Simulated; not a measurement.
I need a single point in a Gaussian basis of C2H7AsBF, SMILES B[As](C)CF. Use the program through its Python package. Settings: BHLYP, 6-31G* basis, multiplicity 1.

Contents of `c2h7asbf.xyz`:
```text
12

B     0.98330    1.21070    0.95190
As    0.29500    0.61800   -0.89760
C    -1.60080    0.36090   -0.32250
C     0.87770   -1.24830   -0.56750
F     2.17720   -1.39880   -0.68330
H     2.09040    1.31250    1.17770
H     0.18060    1.59580    1.76320
H    -1.56670   -0.17720    0.64590
H    -2.05020    1.36520   -0.13730
H    -2.11480   -0.21560   -1.05790
H     0.30810   -1.90530   -1.30240
H     0.49720   -1.57310    0.46390
```

Script `c2h7asbf.py`:
```python
# -*- coding: utf-8 -*-
"""Electronic structure of the C2H7AsBF molecule."""

from pathlib import Path

import dft as az
import numpy as np
import pandas as pd

SETTINGS = {
    "basis": "6-31G*",
}

c2h7asbf = az.Crystal.molecule_from_extxyz("c2h7asbf.xyz")

base = (
    c2h7asbf.calculation()
    .basis(gaussian=SETTINGS["basis"])
    .functional(az.LibraryFunctional("BHLYP"))
    .forces()
    .orbitals()
)
print(base.to_yaml())
result = base.run(runs_dir="out")
report = result.report

print(f"E = {report['free_energy_ev']:.6f} eV = {report['free_energy_ev'] / 27.211386246:.7f} Ha")
print("converged:", report["converged"], " doubts:", report["published_state_doubts"] or "none")

symbols = [site.symbol for site in c2h7asbf.cartesian_sites]
forces = np.array(report["forces_ev_ang"])
print("largest force", round(float(np.linalg.norm(forces, axis=1).max()), 4), "eV/A, rms", round(float(np.sqrt((forces ** 2).mean())), 4))

charges = report["charge_distribution"]
table = pd.DataFrame({"atom": symbols, "mulliken": charges["mulliken_charges_e"], "lowdin": charges["lowdin_charges_e"]})
print(table.round(3).to_string())
print("dipole (e A):", np.round(charges["dipole_moment_e_ang"], 4) + 0.0)

lines = Path(report["orbitals_path"]).read_text().splitlines()
field_of = lambda key: [line.split("=")[1].strip() for line in lines if line.startswith(key)]
orbitals = [(27.211386 * float(e), s, float(n)) for e, s, n in zip(field_of("Ene="), field_of("Spin="), field_of("Occup="))]
homo = max(e for e, _, n in orbitals if n > 0.5)
lumo = min(e for e, _, n in orbitals if n < 0.5)
print(f"HOMO {homo:.3f} eV, LUMO {lumo:.3f} eV, gap {lumo - homo:.3f} eV")
```

Output of `python c2h7asbf.py`:
```text
crystal:
  periodic: [false, false, false]
  atoms:
    - { symbol: B, position_ang: [0.9833, 1.2107, 0.9519] }
    - { symbol: As, position_ang: [0.295, 0.618, -0.8976] }
    - { symbol: C, position_ang: [-1.6008, 0.3609, -0.3225] }
    - { symbol: C, position_ang: [0.8777, -1.2483, -0.5675] }
    - { symbol: F, position_ang: [2.1772, -1.3988, -0.6833] }
    - { symbol: H, position_ang: [2.0904, 1.3125, 1.1777] }
    - { symbol: H, position_ang: [0.1806, 1.5958, 1.7632] }
    - { symbol: H, position_ang: [-1.5667, -0.1772, 0.6459] }
    - { symbol: H, position_ang: [-2.0502, 1.3652, -0.1373] }
    - { symbol: H, position_ang: [-2.1148, -0.2156, -1.0579] }
    - { symbol: H, position_ang: [0.3081, -1.9053, -1.3024] }
    - { symbol: H, position_ang: [0.4972, -1.5731, 0.4639] }
basis:
  gaussian:
    orbitals: "6-31G*"
hamiltonian:
  xc:
    name: BHLYP
output:
  orbitals: {}
  forces: true

E = -66409.864013 eV = -2440.5174883 Ha
converged: True  doubts: none
largest force 4.1644 eV/A, rms 1.0412
   atom  mulliken  lowdin
0     B     0.026  -0.112
1    As     0.157   0.033
2     C    -0.616  -0.420
3     C    -0.075  -0.202
4     F    -0.293  -0.008
5     H     0.013   0.037
6     H    -0.016   0.031
7     H     0.163   0.132
8     H     0.181   0.148
9     H     0.182   0.136
10    H     0.147   0.116
11    H     0.133   0.109
dipole (e A): [-0.3671 -0.1048  0.1834]
HOMO -7.628 eV, LUMO -0.678 eV, gap 6.950 eV
```

Notes:
- Total energies depend on the basis set; only differences at equal settings carry meaning.
- The geometry is a force-field or estimated start, not a minimum of this method, and the basis set is short of its limit.
- The Löwdin charges here are taken after orthogonalising the functions within each atom; they differ from plain Löwdin charges, and their signs can be unphysical.
- Levels such as HOMO and LUMO are orbital energies: with these approximate functionals they aren't the ionisation energy and electron affinity, and their gap isn't the fundamental gap.
- The whole script took 8.9 s on 1 thread of Arm Neoverse V1, with other jobs on the host, peak memory 0.35 GiB.

(A comment or docstring line of the script was reworded after the run, the code is as it ran; lines on the test bed's own set-up are left out of the output.)
